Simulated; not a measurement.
# Li3SiN2: what a guessed cell relaxes into, part 2 of 3

The task: take a trial cell of Li3SiN2 to zero force and stress.

DFT PBE, scalar-relativistic, plane waves, PAW.

## Step 4: A loose first relaxation

Input file input.yaml:

```yaml
crystal:
  lattice:
    - [3.28204016, 0.0, 0.0]
    - [0.0, 3.28204016, 0.0]
    - [0.0, 0.0, 7.04649577]
  atoms:
    - { symbol: Li, position: [0.5, 0.5, 0.68039487] }
    - { symbol: Li, position: [0.5, 0.5, 0.31960513] }
    - { symbol: Li, position: [0.5, 0.5, 0.0] }
    - { symbol: Si, position: [0.0, 0.0, 0.5] }
    - { symbol: "N", position: [0.0, 0.5, 0.5] }
    - { symbol: "N", position: [0.5, 0.0, 0.5] }
basis:
  ecutwfc: 420
kpoints:
  mp_grid: { grid: [6, 6, 4] }
hamiltonian:
  xc: pbe
scf:
  occupations: { method: gaussian, width: 0.1 }
  lower_state_search: "off"
output:
  forces: true
  stress: true
  eigenvalues: true
relax:
  adjacent_minimum: "off"
  f_tol: 0.04
  max_steps: 70
  cell: { stress_tol: 0.4 }
```

Run with:

```bash
$ dft run input.yaml --threads 1 --pin off --max-ram 2560MiB --backend cpu --events-out ev --progress --plain --runs-dir out
```

The log of the run:

```text
Warning: RAYON_NUM_THREADS=1 ignored (pool sized by the plan → 1); use --threads N
Engine: dft, aarch64-unknown-linux-gnu
Pseudopotentials: kind: paw
Pseudopotential: Li, paw, valence charge 3, recommended cutoff 420 eV (normal), Li.paw
Pseudopotential: Si, paw, valence charge 4, recommended cutoff 420 eV (normal), Si.paw
Pseudopotential: N, paw, valence charge 5, recommended cutoff 420 eV (normal), N.paw
Functional definition: PBE
  parameter kappa = 0.804
  parameter beta = 0.06672455060314922
  exchange = pbe_x(kappa = kappa, mu = beta*pi^2/3)
  correlation = pbe_c(beta = beta)
Crystal: 6 atoms, lattice volume = 75.903 Å³
Basis set: ecut = 420 eV, 1479 PW (Γ), exchange–correlation on 48×48×96 points (8 copies of the dense FFT grid, shifted against one another)
Bands: 18, of which v1, the nominal top of the filled ones, is band 12 counted from 1 (11 counted from 0)
Symmetry: 16 space group operations
Space group: P4/mmm (ITA 123), of the structure as read, at distance tolerance 4.2e-5 Å
k-points: 30 of 144
Non-local potential: Li, projectors of the file, l = 0: 3, l = 1: 2, l = 2: 1
Non-local potential: Si, projectors of the file, l = 0: 2, l = 1: 2, l = 2: 2
Non-local potential: N, projectors of the file, l = 0: 2, l = 1: 2, l = 2: 1
PAW form: soft (Blöchl's): semilocal exchange-correlation on the pseudo side does not see the compensation charge
PAW one-centre angular grid: Li, 110 points (default); XC on 64 Gauss nodes
PAW one-centre angular grid: Si, 110 points (default); XC on 64 Gauss nodes
PAW one-centre angular grid: N, 110 points (default); XC on 64 Gauss nodes
Initial density: superposition of atomic densities (neutral atoms: chi_scale 0, normalization atom), corrected by the library's trained network
Initial wavefunctions: pseudopotential atomic-orbital guess
Functional: x = pbe(κ = 0.804, μ = 0.2195149727645171), c = pbe(β = 0.06672455060314922)
SCF iter   1: F=—  HF=-2016.997251 eV  |F-HF|=—  |Δ(HF+E_count)|=         —  Δρ=2.57e-2  dr2=2.45e0  ethr=1.77e-3  ⟨swp⟩=5.7  Hψ=3023  notcnv=0
preconditioner: auto → Kerker (q_TF=auto, 2.236 Å⁻¹)  [metal: Δε(μ)=0.055 eV  Ē_g=10.054 eV  σ=0.100 eV  W_gap=0.28  n_scr=16 (ndim 8)  ℏωp=17.0 eV  f_vac=0.000  D(μ)=1.72/eV (n_scr^D=8)]
SCF iter   2: F=—  HF=-2016.811714 eV  |F-HF|=—  |Δ(HF+E_count)|=   1.86e-1  Δρ=1.04e-2  dr2=5.93e-1  ethr=1.77e-3  ⟨swp⟩=1.7  Hψ=804  notcnv=0  defer=17
SCF iter   3: F=—  HF=-2016.740442 eV  |F-HF|=—  |Δ(HF+E_count)|=   7.13e-2  Δρ=5.04e-3  dr2=2.68e-2  ethr=1.77e-3  ⟨swp⟩=2.1  Hψ=585  notcnv=0  defer=18
SCF iter   4: F=—  HF=-2016.733231 eV  |F-HF|=—  |Δ(HF+E_count)|=   7.21e-3  Δρ=1.64e-3  dr2=6.29e-3  ethr=1.17e-4  ⟨swp⟩=2.1  Hψ=947  notcnv=0  defer=38
SCF iter   5: F=—  HF=-2016.732641 eV  |F-HF|=—  |Δ(HF+E_count)|=   5.91e-4  Δρ=3.59e-4  dr2=1.85e-4  ethr=2.73e-5  ⟨swp⟩=1.0  Hψ=491  notcnv=0  defer=38
SCF iter   6: F=—  HF=-2016.732596 eV  |F-HF|=—  |Δ(HF+E_count)|=   4.46e-5  Δρ=1.07e-4  dr2=2.03e-5  ethr=8.03e-7  ⟨swp⟩=2.7  Hψ=748  notcnv=0  defer=38
SCF iter   7: F=—  HF=-2016.732940 eV  |F-HF|=—  |Δ(HF+E_count)|=   3.44e-4  Δρ=2.15e-5  dr2=7.15e-7  ethr=8.84e-8  ⟨swp⟩=2.3  Hψ=797  notcnv=0  defer=45
SCF iter   8: F=—  HF=-2016.732940 eV  |F-HF|=—  |Δ(HF+E_count)|=   9.54e-8  Δρ=1.05e-5  dr2=1.99e-7  ethr=4.35e-10  ⟨swp⟩=9.6  Hψ=2567  notcnv=0
SCF iter   9: F=-2016.732940 eV  HF=-2016.732940 eV  |F-HF|=2.27e-8  |Δ(HF+E_count)|=   8.98e-9  Δρ=4.16e-6  dr2=2.92e-8  ethr=4.35e-10  ⟨swp⟩=4.3  Hψ=1656  notcnv=0
SCF 1 converged in 9 iterations: F = -2016.732940 eV  dr2 = 2.92e-8
relax step   1: F+E_penalty+E_count = -2016.73293964 eV  Δ(F+E_penalty+E_count) = +0.000e0 eV  max|allowed force component| = 1.063e0 eV/Å  Δτ_max = 0.0000 Å  P = +23.729 GPa  Ω = 75.903 Å³  (9 SCF iters, dr2 threshold 1.00e-7 eV, accepted)
Crystal: 6 atoms, lattice volume = 84.837 Å³
Basis set: ecut = 420 eV, 1653 PW (Γ), exchange–correlation on 48×48×96 points (8 copies of the dense FFT grid, shifted against one another)
Initial density: handed on by an earlier stage of this run
Initial wavefunctions: those handed on with the density
iter 1 solved again at ethr=1.49e-3 eV; its pass at ethr=3.10e-3 eV (dr2=3.43e-1 eV) is discarded
SCF iter   1: F=—  HF=-2017.914774 eV  |F-HF|=—  |Δ(HF+E_count)|=         —  Δρ=1.48e-2  dr2=3.45e-1  ethr=1.49e-3  ⟨swp⟩=1.0  Hψ=3396  notcnv=0
preconditioner: auto → Kerker (q_TF=auto, 2.195 Å⁻¹)  [metal: Δε(μ)=0.103 eV  Ē_g=9.144 eV  σ=0.100 eV  W_gap=0.49  n_scr=16 (ndim 8)  ℏωp=15.3 eV  f_vac=0.000  D(μ)=0.96/eV (n_scr^D=2)]
SCF iter   2: F=—  HF=-2017.872051 eV  |F-HF|=—  |Δ(HF+E_count)|=   4.27e-2  Δρ=8.72e-3  dr2=2.25e-1  ethr=1.49e-3  ⟨swp⟩=1.0  Hψ=541  notcnv=0
preconditioner: auto → none  [insulator: Δε(μ)=0.124 eV  Ē_g=9.337 eV  σ=0.100 eV  W_gap=0.56  n_scr=16 (ndim 8)  ℏωp=15.5 eV  f_vac=0.000  D(μ)=1.08/eV (n_scr^D=2)  ε∞_Penn≈3.7]
SCF iter   3: F=—  HF=-2017.896084 eV  |F-HF|=—  |Δ(HF+E_count)|=   2.40e-2  Δρ=1.75e-2  dr2=8.56e-1  ethr=9.79e-4  ⟨swp⟩=2.8  Hψ=793  notcnv=0  recentre
SCF iter   4: F=—  HF=-2017.829701 eV  |F-HF|=—  |Δ(HF+E_count)|=   6.64e-2  Δρ=2.71e-3  dr2=2.61e-2  ethr=9.79e-4  ⟨swp⟩=1.8  Hψ=819  notcnv=0  defer=36
SCF iter   5: F=—  HF=-2017.826527 eV  |F-HF|=—  |Δ(HF+E_count)|=   3.17e-3  Δρ=1.53e-3  dr2=4.83e-3  ethr=1.13e-4  ⟨swp⟩=1.0  Hψ=491  notcnv=0  defer=36
SCF iter   6: F=—  HF=-2017.826207 eV  |F-HF|=—  |Δ(HF+E_count)|=   3.20e-4  Δρ=2.47e-4  dr2=5.49e-5  ethr=2.10e-5  ⟨swp⟩=1.0  Hψ=491  notcnv=0  defer=36
SCF iter   7: F=—  HF=-2017.826436 eV  |F-HF|=—  |Δ(HF+E_count)|=   2.29e-4  Δρ=7.45e-5  dr2=8.64e-6  ethr=2.39e-7  ⟨swp⟩=2.2  Hψ=705  notcnv=0  defer=36
SCF iter   8: F=—  HF=-2017.826435 eV  |F-HF|=—  |Δ(HF+E_count)|=   1.01e-6  Δρ=2.34e-5  dr2=2.28e-6  ethr=3.76e-8  ⟨swp⟩=1.3  Hψ=535  notcnv=0  defer=36
SCF iter   9: F=-2017.826434 eV  HF=-2017.826434 eV  |F-HF|=1.71e-7  |Δ(HF+E_count)|=   3.34e-7  Δρ=1.26e-5  dr2=1.97e-7  ethr=2.61e-9  ⟨swp⟩=8.3  Hψ=2508  notcnv=0
SCF 2 converged in 9 iterations: F = -2017.826434 eV  dr2 = 1.97e-7
relax step   2: F+E_penalty+E_count = -2017.82643424 eV  Δ(F+E_penalty+E_count) = -1.093e0 eV  max|allowed force component| = 7.241e-1 eV/Å  Δτ_max = 0.1342 Å  P = +11.661 GPa  Ω = 84.837 Å³  energy of the carried Pulay correction = -1.130e-2 eV  (9 SCF iters, dr2 threshold 6.00e-7 eV, accepted)
Crystal: 6 atoms, lattice volume = 95.543 Å³
Basis set: ecut = 420 eV, 1861 PW (Γ), exchange–correlation on 48×48×96 points (8 copies of the dense FFT grid, shifted against one another)
iter 1 solved again at ethr=8.85e-4 eV; its pass at ethr=3.10e-3 eV (dr2=2.04e-1 eV) is discarded
SCF iter   1: F=—  HF=-2018.425165 eV  |F-HF|=—  |Δ(HF+E_count)|=         —  Δρ=1.60e-2  dr2=2.06e-1  ethr=8.85e-4  ⟨swp⟩=1.1  Hψ=3513  notcnv=0
preconditioner: auto → none  [insulator: Δε(μ)=0.148 eV  Ē_g=8.076 eV  σ=0.100 eV  W_gap=0.54  n_scr=16 (ndim 8)  ℏωp=14.0 eV  f_vac=0.000  D(μ)=1.16/eV (n_scr^D=2)  ε∞_Penn≈4.0]
SCF iter   2: F=—  HF=-2018.375808 eV  |F-HF|=—  |Δ(HF+E_count)|=   4.94e-2  Δρ=5.85e-3  dr2=1.87e-2  ethr=8.85e-4  ⟨swp⟩=2.6  Hψ=951  notcnv=0
SCF iter   3: F=—  HF=-2018.377323 eV  |F-HF|=—  |Δ(HF+E_count)|=   1.51e-3  Δρ=1.48e-3  dr2=1.04e-3  ethr=8.11e-5  ⟨swp⟩=2.2  Hψ=967  notcnv=0  defer=1
SCF iter   4: F=—  HF=-2018.377902 eV  |F-HF|=—  |Δ(HF+E_count)|=   5.79e-4  Δρ=1.95e-4  dr2=1.56e-5  ethr=4.53e-6  ⟨swp⟩=2.2  Hψ=852  notcnv=0  defer=1
SCF iter   5: F=—  HF=-2018.378015 eV  |F-HF|=—  |Δ(HF+E_count)|=   1.13e-4  Δρ=3.10e-5  dr2=6.05e-7  ethr=6.80e-8  ⟨swp⟩=2.1  Hψ=826  notcnv=0  defer=1
SCF iter   6: F=-2018.378016 eV  HF=-2018.378016 eV  |F-HF|=2.00e-9  |Δ(HF+E_count)|=   4.99e-7  Δρ=4.07e-6  dr2=2.01e-8  ethr=2.61e-9  ⟨swp⟩=8.0  Hψ=2586  notcnv=0
SCF 3 converged in 6 iterations: F = -2018.378016 eV  dr2 = 2.01e-8
relax step   3: F+E_penalty+E_count = -2018.37801563 eV  Δ(F+E_penalty+E_count) = -5.516e-1 eV  max|allowed force component| = 1.187e-1 eV/Å  Δτ_max = 0.1763 Å  P = +2.196 GPa  Ω = 95.543 Å³  energy of the carried Pulay correction = -2.330e-2 eV  (6 SCF iters, dr2 threshold 6.00e-7 eV, accepted)
[... 12 lines left out ...]
relax step   4: F+E_penalty+E_count = -2018.39761677 eV  Δ(F+E_penalty+E_count) = -1.960e-2 eV  max|allowed force component| = 1.307e-1 eV/Å  Δτ_max = 0.0198 Å  P = +0.892 GPa  Ω = 98.630 Å³  energy of the carried Pulay correction = -2.650e-2 eV  (7 SCF iters, dr2 threshold 6.00e-7 eV, accepted)
[... 11 lines left out ...]
relax step   5: F+E_penalty+E_count = -2018.40097939 eV  Δ(F+E_penalty+E_count) = -3.363e-3 eV  max|allowed force component| = 1.008e-2 eV/Å  Δτ_max = 0.0052 Å  P = +0.007 GPa  Ω = 100.301 Å³  energy of the carried Pulay correction = -2.818e-2 eV  (6 SCF iters, dr2 threshold 6.00e-7 eV, accepted)
[... 12 lines left out ...]
relax step   6: F+E_penalty+E_count = -2018.52890740 eV  Δ(F+E_penalty+E_count) = -1.279e-1 eV  max|allowed force component| = 1.598e-2 eV/Å  Δτ_max = 0.0000 Å  P = +1.463 GPa  Ω = 100.301 Å³  stress off target by 1.86e0 GPa  SCF on the basis re-selected at this cell (its energy is not comparable with the rows above)  (7 SCF iters)
[... 13 lines left out ...]
relax step   7: F+E_penalty+E_count = -2018.56147033 eV  Δ(F+E_penalty+E_count) = -3.256e-2 eV  max|allowed force component| = 9.141e-3 eV/Å  Δτ_max = 0.0330 Å  P = +0.406 GPa  Ω = 105.177 Å³  energy of the carried Pulay correction = -6.479e-3 eV  (7 SCF iters, dr2 threshold 6.00e-7 eV, accepted)
[... 12 lines left out ...]
relax step   8: F+E_penalty+E_count = -2018.56471267 eV  Δ(F+E_penalty+E_count) = -3.242e-3 eV  max|allowed force component| = 9.422e-3 eV/Å  Δτ_max = 0.0306 Å  P = +0.101 GPa  Ω = 109.635 Å³  energy of the carried Pulay correction = -1.457e-2 eV  (7 SCF iters, dr2 threshold 6.00e-7 eV, accepted)
Basis set: ecut = 420 eV, 2137 PW (Γ), exchange–correlation on 48×48×120 points (8 copies of the dense FFT grid, shifted against one another)
iter 1 solved again at ethr=3.11e-7 eV; its pass at ethr=3.10e-3 eV (dr2=7.14e-5 eV) is discarded
SCF iter   1: F=—  HF=-2018.584535 eV  |F-HF|=—  |Δ(HF+E_count)|=         —  Δρ=5.72e-4  dr2=5.38e-5  ethr=3.11e-7  ⟨swp⟩=2.9  Hψ=4301  notcnv=0
preconditioner: auto → none  [insulator: Δε(μ)=0.156 eV  Ē_g=7.299 eV  σ=0.100 eV  W_gap=0.71  n_scr=16 (ndim 8)  ℏωp=12.8 eV  f_vac=0.000  D(μ)=0.54/eV (n_scr^D=2)  ε∞_Penn≈4.1]
SCF iter   2: F=—  HF=-2018.585895 eV  |F-HF|=—  |Δ(HF+E_count)|=   1.36e-3  Δρ=2.72e-4  dr2=8.41e-6  ethr=2.34e-7  ⟨swp⟩=2.0  Hψ=795  notcnv=0
SCF iter   3: F=—  HF=-2018.586160 eV  |F-HF|=—  |Δ(HF+E_count)|=   2.65e-4  Δρ=5.86e-5  dr2=7.09e-7  ethr=3.66e-8  ⟨swp⟩=2.0  Hψ=792  notcnv=0
SCF iter   4: F=—  HF=-2018.586172 eV  |F-HF|=—  |Δ(HF+E_count)|=   1.21e-5  Δρ=7.98e-6  dr2=2.60e-8  ethr=3.08e-9  ⟨swp⟩=2.0  Hψ=795  notcnv=0
iter 5 did not close the SCF: its close was put off for the readings that it lacked (scf_convergence_deferred on its scf_iter line)
SCF iter   5: F=-2018.586172 eV  HF=-2018.586172 eV  |F-HF|=2.99e-9  |Δ(HF+E_count)|=   1.39e-7  Δρ=1.64e-6  dr2=1.51e-9  ethr=1.13e-10  ⟨swp⟩=2.9  Hψ=920  notcnv=0
SCF iter   6: F=-2018.586172 eV  HF=-2018.586172 eV  |F-HF|=2.46e-11  |Δ(HF+E_count)|=   3.27e-9  Δρ=1.23e-7  dr2=1.46e-11  ethr=6.57e-12  ⟨swp⟩=2.3  Hψ=1787  notcnv=0
SCF 9 converged in 6 iterations: F = -2018.586172 eV  dr2 = 1.46e-11
relax step   9: F+E_penalty+E_count = -2018.58617189 eV  Δ(F+E_penalty+E_count) = -2.146e-2 eV  max|allowed force component| = 8.009e-3 eV/Å  Δτ_max = 0.0000 Å  P = +0.189 GPa  Ω = 109.635 Å³  stress off target by 2.65e-1 GPa  SCF on the basis re-selected at this cell (its energy is not comparable with the rows above)  (6 SCF iters)
basis re-selected at this cell: Δ(F+E_penalty+E_count) = -2.146e-2 eV, ΔP = +0.087 GPa vs the last step (what re-selecting the basis moved, of the pressure what is left beyond the Pulay correction that the steps carried, after the strain that the cell walked since its last selection, with what the two solves' SCF thresholds leave and, on support functions, any second-order correction that the steps lacked; it is no measure of the basis error at this ecutwfc). The dense FFT grid was sized anew with the basis: this SCF ran on 24×24×60 points, the steps before it on 24×24×54, so part of this shift can come from that change (see relax.cell in the input reference). This SCF's stress stands 2.65e-1 GPa from its target on what of the cell is left free (relax.cell.stress_tol is 4.00e-1 GPa) and its largest allowed force component is 8.01e-3 eV/Å (relax.f_tol is 4.00e-2 eV/Å): within both
SCF converged after 6 iterations
Free energy (F): -2018.586172 eV
Harris-Foulkes:  -2018.586172 eV  (|F-HF|=2.46e-11)
Internal energy: -2018.583424 eV  (E = F + TS)
E sigma→0 (E₀):  -2018.584798 eV
Entropy (-TS):   -0.002748 eV (-0.458 meV/atom)
Fermi energy:    2.580545 eV
--- Per-component energies (eV) ---
  E_band       = -332.670898
  E_kinetic    = 375.662827
  E_local      = -2339.533086  (includes V_loc(G=0)·N_el)
  E_nonlocal   = 15.325919
  E_hartree    = 968.534859
  E_xc         = -208.318741
  E_vxc        = -242.195265  (∫ρ·V_xc dr)
  E_paw        = -830.514216  (= ΣΔE_a)
  E_vpaw       = -79.001174  (= ΣTr[D̂ρ^β])
  E_aug_tail   = 0.000245  (compensation charges beyond the density's cutoff)
  E_ewald      = 0.258769
  E_smearing   = -0.002748  (= −TS)
  E_closure    = 0.000000  (closes the sum)
  Σ components = -2018.586172   (vs F -2018.586172, Δ=0.00e0)
--- Forces (eV/Å), atoms counted from 1 ---
  atom   1  Li     0.00000000    -0.00000000     0.00800865
  atom   2  Li    -0.00000000     0.00000000    -0.00800865
  atom   3  Li    -0.00000000    -0.00000000     0.00000000
  atom   4  Si     0.00000000     0.00000000     0.00000000
  atom   5  N      0.00000000     0.00000000     0.00000000
  atom   6  N     -0.00000000     0.00000000     0.00000000
  max |Σ_I F_I| component: 1.73e-18 eV/Å
--- Stress (GPa, compression-positive) ---
        0.150505      -0.000000      -0.000000
       -0.000000       0.150505      -0.000000
       -0.000000      -0.000000       0.265266
  P = ⅓ Tr σ = 0.1888 GPa (1.888 kbar)
--- Band table (eV; the first three rows and the last of 30) ---
  k-point 0: bands = ["-45.4978", "-43.1739", "-43.0858", "-14.8915", "-10.1842", "-4.6946", "-4.6946", "-3.2329", "0.2796", "1.5208", "1.8081", "1.8081", "2.8204", "2.9666", "6.3580", "8.2414", "9.3913", "9.3913"]
  k-point 1: bands = ["-45.4978", "-43.1739", "-43.0858", "-14.8915", "-10.1842", "-4.6947", "-4.6947", "-3.2402", "0.4591", "1.5207", "1.8081", "1.8081", "1.9794", "3.6880", "6.4358", "8.4223", "9.1754", "9.1754"]
  k-point 2: bands = ["-45.4978", "-43.1739", "-43.0858", "-14.8915", "-10.1842", "-4.6946", "-4.6946", "-3.2474", "0.7781", "1.3999", "1.5209", "1.8081", "1.8081", "4.0032", "6.5259", "9.0130", "9.0590", "9.0590"]
  k-point 29: bands = ["-45.4961", "-43.1696", "-43.0829", "-12.4299", "-12.4299", "-8.5238", "-3.4283", "-0.7300", "-0.7300", "0.6054", "2.4643", "3.8994", "4.9891", "4.9891", "6.2287", "6.4257", "6.9351", "7.2544"]
--- Relaxed structure (7 steps of the walk, 7 accepted, 2 SCFs on fresh bases) ---
  F+E_penalty+E_count = -2018.58617189 eV   max|allowed force component| = 8.009e-3 eV/Å   (the final SCF, on the basis selected at the relaxed cell)
  cell:  # Å, volume = 109.6350 Å³
    - [3.5499421298524814, 8.770787487433843e-34, 5.673013384191238e-33]
    - [-6.158212491176954e-34, 3.5499421298524814, 7.277887489572763e-34]
    - [3.525762681993219e-33, 1.242028979007048e-33, 8.699750097027833]
  atoms:
    - { symbol: Li, position: [0.5, 0.5, 0.6252380389857474] }
    - { symbol: Li, position: [0.5, 0.5, 0.3747619610142526] }
    - { symbol: Li, position: [0.5, 0.5, -8.206081115109159e-20] }
    - { symbol: Si, position: [4.6496563385174554e-33, 3.705758498856372e-35, 0.49999999999999994] }
    - { symbol: N, position: [4.7330932102855206e-33, 0.5, 0.49999999999999994] }
    - { symbol: N, position: [0.5, 1.0467812666872663e-35, 0.49999999999999994] }
```

Run time: 30 s. Hardware: 1 thread of Arm Neoverse V1, shared host; peak memory 0.37 GiB.

Step by step:

```
step  E - E(step 1) (eV/cell)  largest force component (eV/Å)  pressure (GPa)  volume (Å³)
   1                   0.0000                          1.0629           23.73        75.90
   2                  -1.0935                          0.7241           11.66        84.84
   3                  -1.6451                          0.1187            2.20        95.54
   4                  -1.6647                          0.1307            0.89        98.63
   5                  -1.6680                          0.0101            0.01       100.30
   6                  -1.7960                          0.0160            1.46       100.30
   7                  -1.8285                          0.0091            0.41       105.18
   8                  -1.8318                          0.0094            0.10       109.64
   9                  -1.8532                          0.0080            0.19       109.64
```

Step 1 is the start. Steps 6, 9 each repeat the geometry before them on a plane-wave basis chosen anew, so the energy can jump there without any move.

|  | before | after | change |
| --- | --- | --- | --- |
| a (Å) | 3.282 | 3.550 | +8.2 % |
| b (Å) | 3.282 | 3.550 | +8.2 % |
| c (Å) | 7.046 | 8.700 | +23.5 % |
| volume (Å³/atom) | 12.65 | 18.27 | +44.4 % |
| shortest distance (Å) | 1.641 | 1.775 | +8.2 % |
| space group (0.01 Å) | P4/mmm | P4/mmm | same |

The run keeps the 16 symmetry operations of the start, so it could not have lowered the symmetry.

## Step 5: Spin check on a coarse mesh

Input file input.yaml:

```yaml
crystal:
  lattice:
    - [3.5499421299, 0.0, 0.0]
    - [0.0, 3.5499421299, 0.0]
    - [0.0, 0.0, 8.699750097]
  atoms:
    - { symbol: Li, position: [0.5, 0.5, 0.625238039] }
    - { symbol: Li, position: [0.5, 0.5, 0.374761961] }
    - { symbol: Li, position: [0.5, 0.5, 0.0] }
    - { symbol: Si, position: [0.0, 0.0, 0.5] }
    - { symbol: "N", position: [0.0, 0.5, 0.5], spin: 1.0 }
    - { symbol: "N", position: [0.5, 0.0, 0.5], spin: 1.0 }
basis:
  ecutwfc: 420
kpoints:
  mp_grid: { grid: [6, 6, 2] }
hamiltonian:
  xc: pbe
scf:
  occupations: { method: gaussian, width: 0.1 }
  lower_state_search: "off"
output:
  forces: true
  stress: true
  eigenvalues: true
  populations: true
magnetization:
  spin_polarized: true
```

Run with:

```bash
$ dft run input.yaml --threads 1 --pin off --max-ram 2560MiB --backend cpu --events-out ev --progress --plain --runs-dir out
```

The log of the run (excerpt; [...] marks lines left out):

```text
[...]
SCF converged after 16 iterations
Magnetization: 0.0000 μB (11.5000 up, 11.5000 down)
Absolute magnetization: 0.0000 μB (∫|ρ↑−ρ↓|, with the PAW one-centre terms)
Spin contamination: 0.0000 ħ² per cell (⟨S²⟩ above its minimum at these occupations)
[...]
--- Löwdin populations: 6 sites ---
  site symbol       q [e]    m [muB]
     0     Li      2.2921     0.0000
     1     Li      2.2921     0.0000
     2     Li      2.9306     0.0000
     3     Si      2.8453    -0.0000
     4      N      6.1063     0.0000
     5      N      6.1063     0.0000
  spilling = 0.018573 (of n_electrons = 23.000000)
```

Run time: 9.1 s. Hardware: 1 thread of Arm Neoverse V1, shared host; peak memory 0.37 GiB.

Per atom:

```tsv
atom	Löwdin electrons
Li1	2.29
Li2	2.29
Li3	2.93
Si4	2.85
N5	6.11
N6	6.11
```

The Löwdin counts miss 0.43 of the 23 electrons, which the atomic orbitals do not span, so they are no charges.

The same cell is solved with trial moments on N. The largest site moment that stays is 0.00 μB and the cell's total 0.00 μB. The workflow keeps spin only above 0.25 μB on a site, so the next run goes without spin.

(Part 2 of 3 ends here.)
